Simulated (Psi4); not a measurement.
# GeH3 (SMILES [GeH3]) at UHSE06/def2-TZVPP, part 2 of 2

Psi4 1.11. The steps go on from the part before.

### 3 The quartet at the same level

The input, geh3.dat:

```
memory 2200 MB

molecule molecule1 {
  0 4
  Ge     0.214600    -0.125900    -0.249400
  H      1.055000     0.109600     1.018300
  H     -0.882800    -1.175900    -0.000100
  H     -0.386800     1.192200    -0.768800
  units angstrom
  symmetry c1
  no_reorient
  no_com
}

set {
  basis                def2-TZVPP
  reference            uks
  puream               true
  e_convergence        1e-09
  d_convergence        1e-08
  scf_type             pk
  dft_radial_points    99
  dft_spherical_points 590
  maxiter              100
}

e, wfn = gradient("hse06", return_wfn=True)
```

Run with:

```sh
$ psi4 geh3.dat geh3.out -n 1
```

geh3.out:

```text
Psi4 1.11 release

gradient() will perform analytic gradient computation.

   => Loading Basis Set <=

    Name: DEF2-TZVPP
    Role: ORBITAL
    Keyword: BASIS

         ---------------------------------------------------------
                                   SCF
                              UKS Reference
                        1 Threads,   2098 MiB Core
         ---------------------------------------------------------

  ==> Geometry <==

    Molecular point group: c1
    Full point group: C1

    Geometry (in Angstrom), charge = 0, multiplicity = 4:

       Center              X                  Y                   Z               Mass
    ------------   -----------------  -----------------  -----------------  -----------------
         GE           0.214600000000    -0.125900000000    -0.249400000000    73.921177761000
         H            1.055000000000     0.109600000000     1.018300000000     1.007825032230
         H           -0.882800000000    -1.175900000000    -0.000100000000     1.007825032230
         H           -0.386800000000     1.192200000000    -0.768800000000     1.007825032230

  Running in c1 symmetry.

  Rotational constants: A =      2.59543  B =      1.35260  C =      1.35258 [cm^-1]
  Rotational constants: A =  77809.04514  B =  40549.99920  C =  40549.46673 [MHz]
  Nuclear repulsion =   33.632092845179443

  Charge       = 0
  Multiplicity = 4
  Electrons    = 35
  Nalpha       = 19
  Nbeta        = 16

  ==> Algorithm <==

  SCF Algorithm Type is PK.
  DIIS enabled.
  MOM disabled.
  Fractional occupation disabled.
  Guess Type is SAD.
  Energy threshold   = 1.00e-09
  Density threshold  = 1.00e-08
  Integral threshold = 1.00e-12

  ==> Primary Basis <==

  Basis Set: DEF2-TZVPP
    Blend: DEF2-TZVPP
    Number of shells: 34
    Number of basis functions: 90
    Number of Cartesian functions: 100
    Spherical Harmonics?: true
    Max angular momentum: 3

  ==> DFT Potential <==

   => LibXC <=

    Version 7.1.2

   => Composite Functional: HSE06 <=

    HSE06 Hyb-GGA Exchange-Correlation Functional

    Deriv               =              1
    GGA                 =           TRUE
    Meta                =          FALSE

    Exchange Hybrid     =           TRUE
    MP2 Hybrid          =          FALSE

   => Exchange Functionals <=

    1.0000   short-range part of the PBE (default w=0 gives PBEh) [omega = 0.1100]
    -0.2500   short-range part of the PBE (default w=0 gives PBEh) [omega = 0.1100]

   => Exact (HF) Exchange <=

    -0.2500            HF,LR [omega = 0.1100]
    0.2500               HF

   => Correlation Functionals <=

    1.0000   Perdew, Burke & Ernzerhof

   => LibXC Density Thresholds  <==

    XC_HYB_GGA_XC_HSE06:  1.00E-15

   => Molecular Quadrature <=

    Radial Scheme          =       TREUTLER
    Pruning Scheme         =           NONE
    Nuclear Scheme         =       TREUTLER

    Blocking Scheme        =         OCTREE
    BS radius alpha        =              1
    Pruning alpha          =              1
    Radial Points          =             99
    Spherical Points       =            590
    Total Points           =         222756
    Total Blocks           =           1653
    Max Points             =            256
    Max Functions          =             90
    Weights Tolerance      =       1.00E-15

  ==> Integral Setup <==

  Using in-core PK algorithm.
   Calculation information:
      Number of atoms:                   4
      Number of AO shells:              34
      Number of primitives:             62
      Number of atomic orbitals:       100
      Number of basis functions:        90

      Integral cutoff                 1.00e-12
      Number of threads:                 1

  Performing in-core PK
  Using 25159680 doubles for integral storage.
  We computed 177285 shell quartets total.
  Whereas there are 177310 unique shell quartets.

  Computing range-separated integrals for PK
  We computed 177285 wK shell quartets total.
  Whereas there are 177310 wK unique shell quartets.

  ==> DiskJK: Disk-Based J/K Matrices <==

    J tasked:                  Yes
    K tasked:                  Yes
    wK tasked:                 Yes
    Omega:               1.100E-01
    Memory [MiB]:             1061
    Schwarz Cutoff:          1E-12

  Cached 100.0% of DFT collocation blocks in 0.500 [GiB].

  Minimum eigenvalue in the overlap matrix is 6.3347421366E-03.
  Reciprocal condition number of the overlap matrix is 1.3641406650E-03.
    Using symmetric orthogonalization.

  ==> Pre-Iterations <==

  SCF Guess: Superposition of Atomic Densities via on-the-fly atomic UHF (no occupation information).

   -------------------------
    Irrep   Nso     Nmo
   -------------------------
     A         90      90
   -------------------------
    Total      90      90
   -------------------------

  ==> Iterations <==

                        Total Energy        Delta E     RMS |[F,P]|

   @UKS iter SAD: -2075.16640533003374   -2.07517e+03   0.00000e+00
   @UKS iter   1: -2076.62705066037688   -1.46065e+00   3.41647e-02 DIIS/ADIIS
   @UKS iter   2: -2069.90244161885767    6.72461e+00   8.40384e-02 DIIS/ADIIS
   @UKS iter   3: -2077.95998832500072   -8.05755e+00   1.43491e-02 DIIS/ADIIS
   @UKS iter   4: -2078.17804499978729   -2.18057e-01   1.01237e-03 DIIS/ADIIS
   @UKS iter   5: -2078.17983117599715   -1.78618e-03   5.03706e-04 DIIS/ADIIS
   @UKS iter   6: -2078.18168677293215   -1.85560e-03   1.26656e-04 DIIS/ADIIS
   @UKS iter   7: -2078.18198958626226   -3.02813e-04   8.99909e-05 DIIS
   @UKS iter   8: -2078.18218367691907   -1.94091e-04   4.84265e-05 DIIS
   @UKS iter   9: -2078.18232829019917   -1.44613e-04   3.39515e-05 DIIS
   @UKS iter  10: -2078.18240012652723   -7.18363e-05   1.99259e-05 DIIS
   @UKS iter  11: -2078.18242436780019   -2.42413e-05   1.56367e-05 DIIS
   @UKS iter  12: -2078.18244579113161   -2.14233e-05   8.66418e-06 DIIS
   @UKS iter  13: -2078.18245504996094   -9.25883e-06   1.79520e-06 DIIS
   @UKS iter  14: -2078.18245541962506   -3.69664e-07   9.20546e-07 DIIS
   @UKS iter  15: -2078.18245543585590   -1.62308e-08   1.95711e-07 DIIS
   @UKS iter  16: -2078.18245543791727   -2.06137e-09   7.89565e-08 DIIS
   @UKS iter  17: -2078.18245543863031   -7.13044e-10   3.04993e-08 DIIS
   @UKS iter  18: -2078.18245543863850   -8.18545e-12   1.43291e-08 DIIS
   @UKS iter  19: -2078.18245543863850    0.00000e+00   3.34507e-09 DIIS
  Energy and wave function converged.

  ==> Post-Iterations <==

   Electrons on quadrature grid:
      Nalpha   =   18.9999999580 ; deviation = -4.201e-08
      Nbeta    =   15.9999999804 ; deviation = -1.958e-08
      Ntotal   =   34.9999999384 ; deviation = -6.159e-08

   @Spin Contamination Metric:   4.377362063E-03
   @S^2 Expected:                3.750000000E+00
   @S^2 Observed:                3.754377362E+00
   @S   Expected:                1.500000000E+00
   @S   Observed:                1.500000000E+00

    Orbital Energies [Eh]
    ---------------------

    Alpha Occupied:

       1A   -399.118939     2A    -49.930732     3A    -44.405896
       4A    -44.403570     5A    -44.402137     6A     -6.302367
       7A     -4.459794     8A     -4.452435     9A     -4.448880
      10A     -1.255854    11A     -1.250519    12A     -1.249946
      13A     -1.242683    14A     -1.242591    15A     -0.620390
      16A     -0.443381    17A     -0.384916    18A     -0.248912
      19A     -0.064872

    Alpha Virtual:

      20A      0.000399    21A      0.001957    22A      0.105099
      23A      0.130587    24A      0.135008    25A      0.144684
      26A      0.168865    27A      0.252824    28A      0.291247
      29A      0.324121    30A      0.330063    31A      0.372759
      32A      0.444804    33A      0.459280    34A      0.562200
      35A      0.616663    36A      0.644077    37A      0.739303
      38A      0.778763    39A      0.782820    40A      0.849320
      41A      0.866430    42A      0.884717    43A      0.975110
      44A      0.986063    45A      1.095246    46A      1.146562
      47A      1.180559    48A      1.180890    49A      1.282399
      50A      1.294559    51A      1.325930    52A      1.428146
      53A      1.451414    54A      1.457364    55A      2.282160
      56A      2.352241    57A      2.391632    58A      2.567050
      59A      2.576550    60A      2.589597    61A      2.646183
      62A      2.653002    63A      3.066507    64A      3.085456
      65A      3.129035    66A      3.224879    67A      3.244687
      68A      3.252737    69A      3.388216    70A      3.451892
      71A      3.486171    72A      3.501582    73A      3.549511
      74A      3.565319    75A      3.615156    76A      3.702713
      77A      3.714199    78A      3.723326    79A      3.845518
      80A      3.866864    81A      3.890896    82A      3.968014
      83A      4.020693    84A      4.042674    85A      4.249415
      86A      4.395490    87A      4.431595    88A      4.938277
      89A      4.970404    90A      6.358514

    Beta Occupied:

       1A   -399.115980     2A    -49.928695     3A    -44.402255
       4A    -44.400985     5A    -44.400185     6A     -6.296088
       7A     -4.452932     8A     -4.446249     9A     -4.442943
      10A     -1.246106    11A     -1.245362    12A     -1.241911
      13A     -1.236007    14A     -1.235821    15A     -0.530962
      16A     -0.346005

    Beta Virtual:

      17A     -0.279534    18A     -0.125131    19A      0.031894
      20A      0.042269    21A      0.062233    22A      0.165659
      23A      0.172090    24A      0.179034    25A      0.189325
      26A      0.206115    27A      0.306705    28A      0.352113
      29A      0.358087    30A      0.369364    31A      0.410631
      32A      0.495712    33A      0.507904    34A      0.615779
      35A      0.686480    36A      0.694244    37A      0.797622
      38A      0.817360    39A      0.819111    40A      0.915220
      41A      0.927184    42A      0.937314    43A      1.029494
      44A      1.033824    45A      1.160797    46A      1.198276
      47A      1.230399    48A      1.237103    49A      1.341410
      50A      1.347734    51A      1.363990    52A      1.483437
      53A      1.489512    54A      1.494799    55A      2.384428
      56A      2.399382    57A      2.449407    58A      2.598628
      59A      2.600119    60A      2.638378    61A      2.680394
      62A      2.681997    63A      3.137090    64A      3.168100
      65A      3.177906    66A      3.291970    67A      3.303028
      68A      3.308299    69A      3.452999    70A      3.543205
      71A      3.544240    72A      3.583851    73A      3.593182
      74A      3.631170    75A      3.671953    76A      3.768367
      77A      3.783482    78A      3.786107    79A      3.926183
      80A      3.930496    81A      3.945789    82A      4.022384
      83A      4.084774    84A      4.102134    85A      4.322992
      86A      4.455527    87A      4.467366    88A      4.993880
      89A      4.995401    90A      6.382868

    Final Occupation by Irrep:
              A
    DOCC [    16 ]
    SOCC [     3 ]
    NA   [    19 ]
    NB   [    16 ]

  @UKS Final Energy: -2078.18245543863850

   => Energetics <=

    Nuclear Repulsion Energy =             33.6320928451794430
    One-Electron Energy =               -2961.9548323635017368
    Two-Electron Energy =                 910.8943243973072867
    DFT Exchange-Correlation Energy =     -60.7540403176236978
    Empirical Dispersion Energy =           0.0000000000000000
    VV10 Nonlocal Energy =                  0.0000000000000000
    Total Energy =                      -2078.1824554386384989

  UHF NO Occupations:
  HONO-2 :   17  A 1.0000000
  HONO-1 :   18  A 1.0000000
  HONO-0 :   19  A 1.0000000
  LUNO+0 :   20  A 0.0013019
  LUNO+1 :   21  A 0.0007618
  LUNO+2 :   22  A 0.0000486
  LUNO+3 :   23  A 0.0000361

Computation Completed

Properties will be evaluated at   0.000000,   0.000000,   0.000000 [a0]

Properties computed using the SCF density matrix

 Multipole Moments:

 ------------------------------------------------------------------------------------
     Multipole            Electronic (a.u.)      Nuclear  (a.u.)        Total (a.u.)
 ------------------------------------------------------------------------------------

 L = 1.  Multiply by 2.5417464519 to convert [e a0] to [Debye]
 Dipole X            :        -12.6610399           12.5715920           -0.0894479
 Dipole Y            :          7.2068231           -7.3754121           -0.1685890
 Dipole Z            :         14.5802828          -14.6102286           -0.0299457
 Magnitude           :                                                    0.1931837

 ------------------------------------------------------------------------------------

	total time  =         28 seconds =       0.47 minutes

         ------------------------------------------------------------
                                   SCF GRAD
         ------------------------------------------------------------

  ==> Geometry <==

    Molecular point group: c1
    Full point group: C1

    Geometry (in Angstrom), charge = 0, multiplicity = 4:

       Center              X                  Y                   Z               Mass
    ------------   -----------------  -----------------  -----------------  -----------------
         GE           0.214600000000    -0.125900000000    -0.249400000000    73.921177761000
         H            1.055000000000     0.109600000000     1.018300000000     1.007825032230
         H           -0.882800000000    -1.175900000000    -0.000100000000     1.007825032230
         H           -0.386800000000     1.192200000000    -0.768800000000     1.007825032230

  Nuclear repulsion =   33.632092845179443

  ==> Basis Set <==

  Basis Set: DEF2-TZVPP
    Blend: DEF2-TZVPP
    Number of shells: 34
    Number of basis functions: 90
    Number of Cartesian functions: 100
    Spherical Harmonics?: true
    Max angular momentum: 3

  ==> DirectJKGrad: Integral-Direct SCF Gradients <==

    Gradient:                    1
    J tasked:                  Yes
    K tasked:                  Yes
    wK tasked:                 Yes
    Omega:               1.100E-01
    Integrals threads:           1
    Schwarz Cutoff:          1E-12

  ==> DFT Potential <==

   => LibXC <=

    Version 7.1.2

   => Composite Functional: HSE06 <=

    HSE06 Hyb-GGA Exchange-Correlation Functional

    Deriv               =              1
    GGA                 =           TRUE
    Meta                =          FALSE

    Exchange Hybrid     =           TRUE
    MP2 Hybrid          =          FALSE

   => Exchange Functionals <=

    1.0000   short-range part of the PBE (default w=0 gives PBEh) [omega = 0.1100]
    -0.2500   short-range part of the PBE (default w=0 gives PBEh) [omega = 0.1100]

   => Exact (HF) Exchange <=

    -0.2500            HF,LR [omega = 0.1100]
    0.2500               HF

   => Correlation Functionals <=

    1.0000   Perdew, Burke & Ernzerhof

   => LibXC Density Thresholds  <==

    XC_HYB_GGA_XC_HSE06:  1.00E-15

   => Molecular Quadrature <=

    Radial Scheme          =       TREUTLER
    Pruning Scheme         =           NONE
    Nuclear Scheme         =       TREUTLER

    Blocking Scheme        =         OCTREE
    BS radius alpha        =              1
    Pruning alpha          =              1
    Radial Points          =             99
    Spherical Points       =            590
    Total Points           =         222756
    Total Blocks           =           1653
    Max Points             =            256
    Max Functions          =             90
    Weights Tolerance      =       1.00E-15

  -Total Gradient:
     Atom            X                  Y                   Z
    ------   -----------------  -----------------  -----------------
       1       -0.084303337709    -0.089935462316     0.013536870657
       2       -0.019357429612     0.003567671130    -0.013830566144
       3        0.097758892677     0.101763013361    -0.017228268577
       4        0.005916588135    -0.015413944942     0.017499343142

	total time  =          6 seconds =       0.10 minutes

    Psi4 run time: 0:00:34.29
```

Wall time 35 s (1 thread of Intel Xeon 6975P-C (Granite Rapids), shared host); peak memory 0.95 GiB.

### 4 Outcome

The summary covers parts 1 to 2.

Level: UHSE06/def2-TZVPP.

| quantity | value |
| --- | --- |
| doublet: total energy | -2078.47438 Eh |
| doublet: dipole moment | 0.03 D |
| doublet: HOMO energy (highest over α and β) | -5.88 eV |
| doublet: LUMO energy (lowest over α and β) | -3.15 eV |
| doublet: ⟨S²⟩ | 0.752 |
| doublet: largest force on an atom | 0.008 eV/Å |
| quartet: total energy | -2078.18246 Eh |
| quartet: dipole moment | 0.49 D |
| quartet: HOMO energy (highest over α and β) | -1.77 eV |
| quartet: ⟨S²⟩ | 3.754 |
| quartet: largest force on an atom | 7.310 eV/Å |
| vertical energy of the quartet above the doublet | 7.944 eV |

In words: At this shape the quartet lies 7.94 eV (183 kcal/mol) above the doublet.
